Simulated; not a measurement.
# LaZr4: one candidate of a structure search, part 2 of 3

Aim: relax a trial structure of LaZr4 and see where it ends.

DFT PBE, scalar-relativistic, plane waves, PAW.

## (3) Rough relaxation on the coarse mesh

Input file input.yaml:

```yaml
crystal:
  lattice:
    - [3.91980707, 0.0, 0.0]
    - [0.0, 3.91980707, 0.0]
    - [0.0, 0.0, 3.91980707]
  atoms:
    - { symbol: La, position: [0.0, 0.0, 0.0] }
    - { symbol: Zr, position: [0.5, 0.5, 0.5] }
    - { symbol: Zr, position: [0.0, 0.5, 0.5] }
    - { symbol: Zr, position: [0.5, 0.0, 0.5] }
    - { symbol: Zr, position: [0.5, 0.5, 0.0] }
basis:
  ecutwfc: 420
kpoints:
  mp_grid: { grid: [4, 4, 4] }
hamiltonian:
  xc: pbe
scf:
  occupations: { method: gaussian, width: 0.1 }
  lower_state_search: "off"
output:
  forces: true
  stress: true
  eigenvalues: true
relax:
  adjacent_minimum: "off"
  f_tol: 0.04
  max_steps: 70
  cell: { stress_tol: 0.4 }
```

The run is started by

```console
> dft run input.yaml --threads 1 --pin off --max-ram 2048MiB --backend cpu --events-out ev --progress --plain --runs-dir out
```

Output:

```text
Warning: RAYON_NUM_THREADS=1 ignored (pool sized by the plan → 1); use --threads N
Engine: dft, aarch64-unknown-linux-gnu
Pseudopotentials: kind: paw
Pseudopotential: La, paw, valence charge 11, recommended cutoff 420 eV (normal), La.paw
Pseudopotential: Zr, paw, valence charge 12, recommended cutoff 420 eV (normal), Zr.paw
Functional definition: PBE
  parameter kappa = 0.804
  parameter beta = 0.06672455060314922
  exchange = pbe_x(kappa = kappa, mu = beta*pi^2/3)
  correlation = pbe_c(beta = beta)
Crystal: 5 atoms, lattice volume = 60.227 Å³
Basis set: ecut = 420 eV, 1189 PW (Γ), exchange–correlation on 54×54×54 points (8 copies of the dense FFT grid, shifted against one another)
Bands: 36, of which v1, the nominal top of the filled ones, is band 30 counted from 1 (29 counted from 0)
Symmetry: 48 space group operations
Space group: Pm-3m (ITA 221), of the structure as read, at distance tolerance 3.9e-5 Å
k-points: 10 of 64
Non-local potential: La, projectors of the file, l = 0: 3, l = 1: 2, l = 2: 2, l = 3: 3
Non-local potential: Zr, projectors of the file, l = 0: 3, l = 1: 2, l = 2: 2, l = 3: 2
PAW form: soft (Blöchl's): semilocal exchange-correlation on the pseudo side does not see the compensation charge
PAW one-centre angular grid: La, 590 points (default); XC on 64 Gauss nodes
PAW one-centre angular grid: Zr, 590 points (default); XC on 64 Gauss nodes
Initial density: superposition of atomic densities (neutral atoms: chi_scale 0, normalization atom), corrected by the library's trained network
Initial wavefunctions: pseudopotential atomic-orbital guess
Functional: x = pbe(κ = 0.804, μ = 0.2195149727645171), c = pbe(β = 0.06672455060314922)
SCF iter   1: F=—  HF=-22950.004972 eV  |F-HF|=—  |Δ(HF+E_count)|=         —  Δρ=1.66e-1  dr2=1.68e1  ethr=1.77e-3  ⟨swp⟩=7.1  Hψ=1622  notcnv=0  defer=1
preconditioner: auto → Resta (q_TF=auto, 2.719 Å⁻¹)  ε∞=4.4  [insulator: Δε(μ)=0.124 eV  Ē_g=17.754 eV  σ=0.100 eV  W_gap=0.62  n_scr=18 (ndim 8)  ℏωp=32.6 eV  f_vac=0.000  D(μ)=3.07/eV (n_scr^D=26)  ε∞_Penn≈4.4]
SCF iter   2: F=—  HF=-22946.744049 eV  |F-HF|=—  |Δ(HF+E_count)|=    3.26e0  Δρ=7.05e-2  dr2=1.69e0  ethr=1.77e-3  ⟨swp⟩=3.9  Hψ=981  notcnv=0  defer=11
SCF iter   3: F=—  HF=-22946.442823 eV  |F-HF|=—  |Δ(HF+E_count)|=   3.01e-1  Δρ=3.85e-2  dr2=4.03e-1  ethr=1.77e-3  ⟨swp⟩=2.9  Hψ=534  notcnv=0  defer=11
SCF iter   4: F=—  HF=-22946.347391 eV  |F-HF|=—  |Δ(HF+E_count)|=   9.54e-2  Δρ=3.97e-3  dr2=2.34e-2  ethr=6.84e-4  ⟨swp⟩=2.9  Hψ=600  notcnv=0  defer=13
SCF iter   5: F=—  HF=-22946.344414 eV  |F-HF|=—  |Δ(HF+E_count)|=   2.98e-3  Δρ=1.15e-3  dr2=4.16e-4  ethr=3.97e-5  ⟨swp⟩=2.0  Hψ=489  notcnv=0  defer=13
SCF iter   6: F=—  HF=-22946.344517 eV  |F-HF|=—  |Δ(HF+E_count)|=   1.03e-4  Δρ=1.64e-4  dr2=1.29e-5  ethr=7.05e-7  ⟨swp⟩=2.0  Hψ=595  notcnv=0  defer=13
SCF iter   7: F=—  HF=-22946.344696 eV  |F-HF|=—  |Δ(HF+E_count)|=   1.79e-4  Δρ=3.53e-5  dr2=4.30e-7  ethr=2.18e-8  ⟨swp⟩=2.0  Hψ=643  notcnv=0  defer=13
SCF iter   8: F=-22946.344696 eV  HF=-22946.344696 eV  |F-HF|=4.13e-8  |Δ(HF+E_count)|=   8.98e-8  Δρ=7.32e-6  dr2=5.29e-8  ethr=1.69e-10  ⟨swp⟩=12.3  Hψ=2020  notcnv=0
SCF 1 converged in 8 iterations: F = -22946.344696 eV  dr2 = 5.29e-8
relax step   1: F+E_penalty+E_count = -22946.34469603 eV  Δ(F+E_penalty+E_count) = +0.000e0 eV  max|allowed force component| = 1.574e-28 eV/Å  Δτ_max = 0.0000 Å  P = +283.888 GPa  Ω = 60.227 Å³  (8 SCF iters, dr2 threshold 1.00e-7 eV, accepted)
Crystal: 5 atoms, lattice volume = 69.472 Å³
Basis set: ecut = 420 eV, 1357 PW (Γ), exchange–correlation on 54×54×54 points (8 copies of the dense FFT grid, shifted against one another)
Initial density: handed on by an earlier stage of this run
Initial wavefunctions: those handed on with the density
SCF iter   1: F=—  HF=-22959.684594 eV  |F-HF|=—  |Δ(HF+E_count)|=         —  Δρ=3.34e-2  dr2=2.46e0  ethr=3.10e-3  ⟨swp⟩=9.6  Hψ=1849  notcnv=0
preconditioner: auto → Resta (q_TF=auto, 2.655 Å⁻¹)  ε∞=4.5  [insulator: Δε(μ)=0.112 eV  Ē_g=15.865 eV  σ=0.100 eV  W_gap=0.51  n_scr=26 (ndim 8)  ℏωp=29.7 eV  f_vac=0.000  D(μ)=4.89/eV (n_scr^D=56)  ε∞_Penn≈4.5]
SCF iter   2: F=—  HF=-22959.354067 eV  |F-HF|=—  |Δ(HF+E_count)|=   3.31e-1  Δρ=1.35e-2  dr2=2.95e-1  ethr=3.10e-3  ⟨swp⟩=2.9  Hψ=513  notcnv=0  defer=11
preconditioner: auto → Kerker (q_TF=auto, 2.655 Å⁻¹)  [metal: Δε(μ)=0.083 eV  Ē_g=16.114 eV  σ=0.100 eV  W_gap=0.44  n_scr=26 (ndim 8)  ℏωp=29.7 eV  f_vac=0.000  D(μ)=4.64/eV (n_scr^D=56)]
SCF iter   3: F=—  HF=-22959.298629 eV  |F-HF|=—  |Δ(HF+E_count)|=   5.54e-2  Δρ=4.12e-3  dr2=8.90e-3  ethr=5.00e-4  ⟨swp⟩=2.8  Hψ=525  notcnv=0  defer=11
SCF iter   4: F=—  HF=-22959.296814 eV  |F-HF|=—  |Δ(HF+E_count)|=   1.82e-3  Δρ=9.78e-4  dr2=1.56e-3  ethr=1.51e-5  ⟨swp⟩=2.1  Hψ=692  notcnv=0  defer=11
SCF iter   5: F=—  HF=-22959.296612 eV  |F-HF|=—  |Δ(HF+E_count)|=   2.02e-4  Δρ=2.93e-4  dr2=9.46e-5  ethr=2.64e-6  ⟨swp⟩=2.0  Hψ=417  notcnv=0  defer=11
SCF iter   6: F=—  HF=-22959.296864 eV  |F-HF|=—  |Δ(HF+E_count)|=   2.52e-4  Δρ=6.32e-5  dr2=2.80e-6  ethr=1.60e-7  ⟨swp⟩=2.0  Hψ=622  notcnv=0  defer=11
SCF iter   7: F=-22959.296864 eV  HF=-22959.296864 eV  |F-HF|=4.65e-8  |Δ(HF+E_count)|=   4.69e-7  Δρ=1.63e-5  dr2=1.61e-7  ethr=8.47e-10  ⟨swp⟩=11.8  Hψ=2132  notcnv=0
SCF 2 converged in 7 iterations: F = -22959.296864 eV  dr2 = 1.61e-7
relax step   2: F+E_penalty+E_count = -22959.29686367 eV  Δ(F+E_penalty+E_count) = -1.295e1 eV  max|allowed force component| = 5.785e-30 eV/Å  Δτ_max = 0.0000 Å  P = +175.132 GPa  Ω = 69.472 Å³  energy of the carried Pulay correction = -1.943e-2 eV  (7 SCF iters, dr2 threshold 5.00e-7 eV, accepted)
Crystal: 5 atoms, lattice volume = 79.617 Å³
Basis set: ecut = 420 eV, 1551 PW (Γ), exchange–correlation on 54×54×54 points (8 copies of the dense FFT grid, shifted against one another)
SCF iter   1: F=—  HF=-22968.325590 eV  |F-HF|=—  |Δ(HF+E_count)|=         —  Δρ=2.76e-2  dr2=2.04e0  ethr=3.10e-3  ⟨swp⟩=9.7  Hψ=1797  notcnv=0
preconditioner: auto → Resta (q_TF=auto, 2.595 Å⁻¹)  ε∞=4.1  [insulator: Δε(μ)=0.209 eV  Ē_g=15.769 eV  σ=0.100 eV  W_gap=0.62  n_scr=26 (ndim 8)  ℏωp=27.8 eV  f_vac=0.000  D(μ)=8.57/eV (n_scr^D=122)  ε∞_Penn≈4.1]
SCF iter   2: F=—  HF=-22968.047805 eV  |F-HF|=—  |Δ(HF+E_count)|=   2.78e-1  Δρ=8.87e-3  dr2=1.31e-1  ethr=3.10e-3  ⟨swp⟩=3.7  Hψ=572  notcnv=0  defer=8
preconditioner: auto → Kerker (q_TF=auto, 2.595 Å⁻¹)  [metal: Δε(μ)=0.024 eV  Ē_g=15.808 eV  σ=0.100 eV  W_gap=0.14  n_scr=26 (ndim 8)  ℏωp=27.8 eV  f_vac=0.000  D(μ)=5.43/eV (n_scr^D=56)]
SCF iter   3: F=—  HF=-22968.022697 eV  |F-HF|=—  |Δ(HF+E_count)|=   2.51e-2  Δρ=3.39e-3  dr2=1.15e-2  ethr=2.23e-4  ⟨swp⟩=2.7  Hψ=668  notcnv=0  defer=8
SCF iter   4: F=—  HF=-22968.020842 eV  |F-HF|=—  |Δ(HF+E_count)|=   1.85e-3  Δρ=5.83e-4  dr2=2.32e-4  ethr=1.95e-5  ⟨swp⟩=2.0  Hψ=608  notcnv=0  defer=8
SCF iter   5: F=—  HF=-22968.021266 eV  |F-HF|=—  |Δ(HF+E_count)|=   4.24e-4  Δρ=1.46e-4  dr2=1.05e-5  ethr=3.93e-7  ⟨swp⟩=2.1  Hψ=623  notcnv=0  defer=8
SCF iter   6: F=—  HF=-22968.021268 eV  |F-HF|=—  |Δ(HF+E_count)|=   1.79e-6  Δρ=3.15e-5  dr2=6.90e-7  ethr=1.79e-8  ⟨swp⟩=2.3  Hψ=653  notcnv=0  defer=8
SCF iter   7: F=-22968.021267 eV  HF=-22968.021267 eV  |F-HF|=1.46e-8  |Δ(HF+E_count)|=   8.52e-8  Δρ=4.31e-6  dr2=2.61e-8  ethr=8.47e-10  ⟨swp⟩=10.4  Hψ=1782  notcnv=0
SCF 3 converged in 7 iterations: F = -22968.021267 eV  dr2 = 2.61e-8
relax step   3: F+E_penalty+E_count = -22968.02126745 eV  Δ(F+E_penalty+E_count) = -8.724e0 eV  max|allowed force component| = 4.854e-29 eV/Å  Δτ_max = 0.0000 Å  P = +107.697 GPa  Ω = 79.617 Å³  energy of the carried Pulay correction = -3.783e-2 eV  (7 SCF iters, dr2 threshold 5.00e-7 eV, accepted)
[... from here on, the SCF cycles and remarks between the steps are left out ...]
relax step   4: F+E_penalty+E_count = -22973.93794006 eV  Δ(F+E_penalty+E_count) = -5.917e0 eV  max|allowed force component| = 1.051e-29 eV/Å  Δτ_max = 0.0000 Å  P = +63.211 GPa  Ω = 91.002 Å³  energy of the carried Pulay correction = -5.560e-2 eV  (7 SCF iters, dr2 threshold 5.00e-7 eV, accepted)
relax step   5: F+E_penalty+E_count = -22977.63905697 eV  Δ(F+E_penalty+E_count) = -3.701e0 eV  max|allowed force component| = 4.207e-30 eV/Å  Δτ_max = 0.0000 Å  P = +34.970 GPa  Ω = 103.424 Å³  energy of the carried Pulay correction = -7.226e-2 eV  (7 SCF iters, dr2 threshold 5.00e-7 eV, accepted)
relax step   6: F+E_penalty+E_count = -22979.75037212 eV  Δ(F+E_penalty+E_count) = -2.111e0 eV  max|allowed force component| = 5.480e-29 eV/Å  Δτ_max = 0.0000 Å  P = +16.834 GPa  Ω = 116.927 Å³  energy of the carried Pulay correction = -8.784e-2 eV  (7 SCF iters, dr2 threshold 5.00e-7 eV, accepted)
relax step   7: F+E_penalty+E_count = -22980.55394376 eV  Δ(F+E_penalty+E_count) = -8.036e-1 eV  max|allowed force component| = 7.018e-29 eV/Å  Δτ_max = 0.0000 Å  P = +1.807 GPa  Ω = 131.558 Å³  energy of the carried Pulay correction = -1.024e-1 eV  (7 SCF iters, dr2 threshold 5.00e-7 eV, accepted)
relax step   8: F+E_penalty+E_count = -22980.56367629 eV  Δ(F+E_penalty+E_count) = -9.733e-3 eV  max|allowed force component| = 6.060e-29 eV/Å  Δτ_max = 0.0000 Å  P = +0.048 GPa  Ω = 133.565 Å³  energy of the carried Pulay correction = -1.042e-1 eV  (6 SCF iters, dr2 threshold 5.00e-7 eV, accepted)
relax step   9: F+E_penalty+E_count = -22981.59883501 eV  Δ(F+E_penalty+E_count) = -1.035e0 eV  max|allowed force component| = 5.364e-29 eV/Å  Δτ_max = 0.0000 Å  P = +7.545 GPa  Ω = 133.565 Å³  stress off target by 7.54e0 GPa  SCF on the basis re-selected at this cell (its energy is not comparable with the rows above)  (7 SCF iters)
relax step  10: F+E_penalty+E_count = -22981.87777631 eV  Δ(F+E_penalty+E_count) = -2.789e-1 eV  max|allowed force component| = 1.094e-29 eV/Å  Δτ_max = 0.0000 Å  P = +2.671 GPa  Ω = 142.507 Å³  energy of the carried Pulay correction = -1.237e-3 eV  (6 SCF iters, dr2 threshold 5.00e-7 eV, accepted)
relax step  11: F+E_penalty+E_count = -22981.92338444 eV  Δ(F+E_penalty+E_count) = -4.561e-2 eV  max|allowed force component| = 1.412e-29 eV/Å  Δτ_max = 0.0000 Å  P = -0.387 GPa  Ω = 149.395 Å³  energy of the carried Pulay correction = -2.602e-3 eV  (6 SCF iters, dr2 threshold 5.00e-7 eV, accepted)
relax step  12: F+E_penalty+E_count = -22981.92527873 eV  Δ(F+E_penalty+E_count) = -1.894e-3 eV  max|allowed force component| = 1.838e-29 eV/Å  Δτ_max = 0.0000 Å  P = -0.402 GPa  Ω = 149.395 Å³  stress off target by 4.02e-1 GPa  SCF on the basis re-selected at this cell (its energy is not comparable with the rows above)  (4 SCF iters)
relax step  13: F+E_penalty+E_count = -22981.92659535 eV  Δ(F+E_penalty+E_count) = -1.317e-3 eV  max|allowed force component| = 1.245e-28 eV/Å  Δτ_max = 0.0000 Å  P = -0.018 GPa  Ω = 148.453 Å³  energy of the carried Pulay correction = +7.817e-5 eV  (5 SCF iters, dr2 threshold 4.03e-7 eV, accepted)
iter 1 solved again at ethr=1.36e-6 eV; its pass at ethr=3.10e-3 eV (dr2=8.03e-4 eV) is discarded
SCF iter   1: F=—  HF=-22981.926362 eV  |F-HF|=—  |Δ(HF+E_count)|=         —  Δρ=8.69e-6  dr2=1.07e-7  ethr=1.36e-6  ⟨swp⟩=3.2  Hψ=2382  notcnv=0
eigensolver tolerance schedule: the retry pair's looser diagonalisation over-reported the residual by 7488.78 of it (diagonalisation noise at an unbounded share of the residual, at the tolerance the schedule requests for it); recorded, not acted on — ethr = c·dr2/N_el stays at c = 1.0e-1
preconditioner: auto → Kerker (q_TF=auto, 2.339 Å⁻¹)  [metal: Δε(μ)=0.074 eV  Ē_g=2.150 eV  σ=0.100 eV  W_gap=0.36  n_scr=26 (ndim 8)  ℏωp=13.3 eV  f_vac=0.000  D(μ)=10.57/eV (n_scr^D=122)]
SCF iter   2: F=—  HF=-22981.926513 eV  |F-HF|=—  |Δ(HF+E_count)|=   1.51e-4  Δρ=4.63e-6  dr2=2.74e-8  ethr=1.82e-10  ⟨swp⟩=3.3  Hψ=893  notcnv=0
SCF iter   3: F=—  HF=-22981.926513 eV  |F-HF|=—  |Δ(HF+E_count)|=   1.17e-9  Δρ=1.68e-6  dr2=6.25e-9  ethr=4.65e-11  ⟨swp⟩=1.5  Hψ=416  notcnv=0
SCF iter   4: F=-22981.926513 eV  HF=-22981.926513 eV  |F-HF|=3.02e-10  |Δ(HF+E_count)|=  8.33e-10  Δρ=5.52e-7  dr2=6.49e-10  ethr=5.42e-12  ⟨swp⟩=6.2  Hψ=1366  notcnv=0
SCF 14 converged in 4 iterations: F = -22981.926513 eV  dr2 = 6.49e-10
relax step  14: F+E_penalty+E_count = -22981.92651255 eV  Δ(F+E_penalty+E_count) = +8.279e-5 eV  max|allowed force component| = 3.492e-29 eV/Å  Δτ_max = 0.0000 Å  P = -0.017 GPa  Ω = 148.453 Å³  stress off target by 1.75e-2 GPa  SCF on the basis re-selected at this cell (its energy is not comparable with the rows above)  (4 SCF iters)
basis re-selected at this cell: Δ(F+E_penalty+E_count) = +8.279e-5 eV, ΔP = +0.000 GPa vs the last step (what re-selecting the basis moved, of the pressure what is left beyond the Pulay correction that the steps carried, after the strain that the cell walked since its last selection, with what the two solves' SCF thresholds leave and, on support functions, any second-order correction that the steps lacked; it is no measure of the basis error at this ecutwfc). This SCF's stress stands 1.75e-2 GPa from its target on what of the cell is left free (relax.cell.stress_tol is 4.00e-1 GPa) and its largest allowed force component is 3.49e-29 eV/Å (relax.f_tol is 4.00e-2 eV/Å): within both
SCF converged after 4 iterations
Free energy (F): -22981.926513 eV
Harris-Foulkes:  -22981.926513 eV  (|F-HF|=3.02e-10)
Internal energy: -22981.873686 eV  (E = F + TS)
E sigma→0 (E₀):  -22981.900100 eV
Entropy (-TS):   -0.052826 eV (-10.565 meV/atom)
Fermi energy:    10.960565 eV
--- Per-component energies (eV) ---
  E_band       = -570.166545
  E_kinetic    = 1523.137094
  E_local      = -3797.889301  (includes V_loc(G=0)·N_el)
  E_nonlocal   = 423.211067
  E_hartree    = 1288.007064
  E_xc         = -782.313492
  E_vxc        = -906.553695  (∫ρ·V_xc dr)
  E_paw        = -17234.723648  (= ΣΔE_a)
  E_vpaw       = -388.085481  (= ΣTr[D̂ρ^β])
  E_aug_tail   = 0.000100  (compensation charges beyond the density's cutoff)
  E_ewald      = -4401.302571
  E_smearing   = -0.052826  (= −TS)
  E_closure    = 0.000000  (closes the sum)
  Σ components = -22981.926513   (vs F -22981.926513, Δ=0.00e0)
--- Forces (eV/Å), atoms counted from 1 ---
  atom   1  La    -0.00000000     0.00000000     0.00000000
  atom   2  Zr     0.00000000     0.00000000    -0.00000000
  atom   3  Zr    -0.00000000    -0.00000000    -0.00000000
  atom   4  Zr    -0.00000000    -0.00000000    -0.00000000
  atom   5  Zr    -0.00000000     0.00000000     0.00000000
  max |Σ_I F_I| component: 9.89e-29 eV/Å
--- Stress (GPa, compression-positive) ---
       -0.017493       0.000000       0.000000
        0.000000      -0.017493       0.000000
        0.000000       0.000000      -0.017493
  P = ⅓ Tr σ = -0.0175 GPa (-0.175 kbar)
--- Band table (eV; the first three rows and the last of 10) ---
  k-point 0: bands = ["-38.0450", "-37.9741", "-37.9741", "-36.2129", "-21.8963", "-16.6427", "-16.6427", "-16.6427", "-16.0519", "-16.0519", "-16.0519", "-16.0365", "-16.0365", "-16.0365", "-13.8293", "-13.8293", "-13.8293", "-5.5339", "-5.5339", "-5.5339", "6.5953", "8.4809", "8.4809", "8.4809", "9.0203", "9.0203", "9.7917", "9.7917", "9.9219", "11.4594", "11.4594", "11.4594", "12.3959", "12.3959", "12.3959", "12.6319"]
  k-point 1: bands = ["-38.0344", "-37.9773", "-37.9740", "-36.2243", "-21.8963", "-16.6319", "-16.6319", "-16.4003", "-16.0567", "-16.0567", "-16.0527", "-16.0414", "-16.0414", "-16.0321", "-14.1522", "-13.8333", "-13.8333", "-5.5534", "-5.5363", "-5.5363", "7.0646", "8.5974", "8.8439", "8.8439", "9.0683", "9.3159", "9.8426", "9.9999", "10.5341", "11.1350", "11.5264", "11.5264", "11.9688", "11.9688", "11.9829", "12.4694"]
  k-point 2: bands = ["-38.0219", "-37.9824", "-37.9740", "-36.2358", "-21.8964", "-16.6207", "-16.6207", "-16.1058", "-16.0647", "-16.0647", "-16.0534", "-16.0435", "-16.0435", "-15.9839", "-14.5694", "-13.8373", "-13.8373", "-5.5727", "-5.5386", "-5.5386", "7.9811", "8.4148", "8.7378", "9.4548", "9.4548", "9.6129", "10.0494", "10.3294", "10.7646", "10.7646", "10.8169", "11.1525", "11.9982", "12.1666", "12.1666", "12.5218"]
  k-point 9: bands = ["-37.9823", "-37.9823", "-37.9823", "-36.2833", "-21.8947", "-16.1285", "-16.1285", "-16.1285", "-16.0366", "-16.0032", "-16.0032", "-16.0032", "-15.9569", "-15.9569", "-14.6112", "-14.6112", "-14.6112", "-5.5524", "-5.5524", "-5.5524", "8.9086", "8.9086", "8.9086", "9.6416", "10.6926", "10.6926", "10.6926", "11.4494", "11.5168", "11.5168", "11.5168", "12.0872", "12.0872", "12.2550", "12.2550", "12.2550"]
--- Relaxed structure (11 steps of the walk, 11 accepted, 3 SCFs on fresh bases) ---
  F+E_penalty+E_count = -22981.92651255 eV   max|allowed force component| = 3.492e-29 eV/Å   (the final SCF, on the basis selected at the relaxed cell)
  cell:  # Å, volume = 148.4530 Å³
    - [5.294963441099028, 9.754032697511189e-33, -2.567906592516314e-34]
    - [9.240451379007925e-33, 5.294963441099028, 1.2839532962581572e-34]
    - [-2.567906592516314e-34, 1.2839532962581572e-34, 5.294963441099027]
  atoms:
    - { symbol: La, position: [-1.9898980065559157e-34, 4.5038843770367445e-35, 2.1291089782426213e-35] }
    - { symbol: Zr, position: [0.5000000000000001, 0.5000000000000001, 0.5] }
    - { symbol: Zr, position: [5.7322164811091296e-36, 0.5000000000000001, 0.5] }
    - { symbol: Zr, position: [0.5000000000000001, -1.5968317336726046e-34, 0.5] }
    - { symbol: Zr, position: [0.5000000000000001, 0.5000000000000001, -1.588642852991508e-34] }
```

It took 41 s on 1 thread of Arm Neoverse V1, shared host; peak memory 0.41 GiB.

The steps of the relaxation:

```
step  E - E(step 1) (eV/cell)  largest force component (eV/Å)  pressure (GPa)  volume (Å³)
   1                   0.0000                          0.0000          283.89        60.23
   2                 -12.9522                          0.0000          175.13        69.47
   3                 -21.6766                          0.0000          107.70        79.62
   4                 -27.5932                          0.0000           63.21        91.00
   5                 -31.2944                          0.0000           34.97       103.42
   6                 -33.4057                          0.0000           16.83       116.93
   7                 -34.2092                          0.0000            1.81       131.56
   8                 -34.2190                          0.0000            0.05       133.57
   9                 -35.2541                          0.0000            7.54       133.57
  10                 -35.5331                          0.0000            2.67       142.51
  11                 -35.5787                          0.0000           -0.39       149.40
  12                 -35.5806                          0.0000           -0.40       149.40
  13                 -35.5819                          0.0000           -0.02       148.45
  14                 -35.5818                          0.0000           -0.02       148.45
```

Step 1 is the start. Steps 9, 12, 14 each repeat the geometry before them on a plane-wave basis chosen anew, so the energy can jump there without any move.

|  | before | after | change |
| --- | --- | --- | --- |
| a (Å) | 3.920 | 5.295 | +35.1 % |
| b (Å) | 3.920 | 5.295 | +35.1 % |
| c (Å) | 3.920 | 5.295 | +35.1 % |
| volume (Å³/atom) | 12.05 | 29.69 | +146.5 % |
| shortest distance (Å) | 1.960 | 2.647 | +35.1 % |
| space group (0.01 Å) | Pm-3m | Pm-3m | same |

The run keeps the 48 symmetry operations of the start, so it could not have lowered the symmetry.

(Part 2 of 3 ends here.)
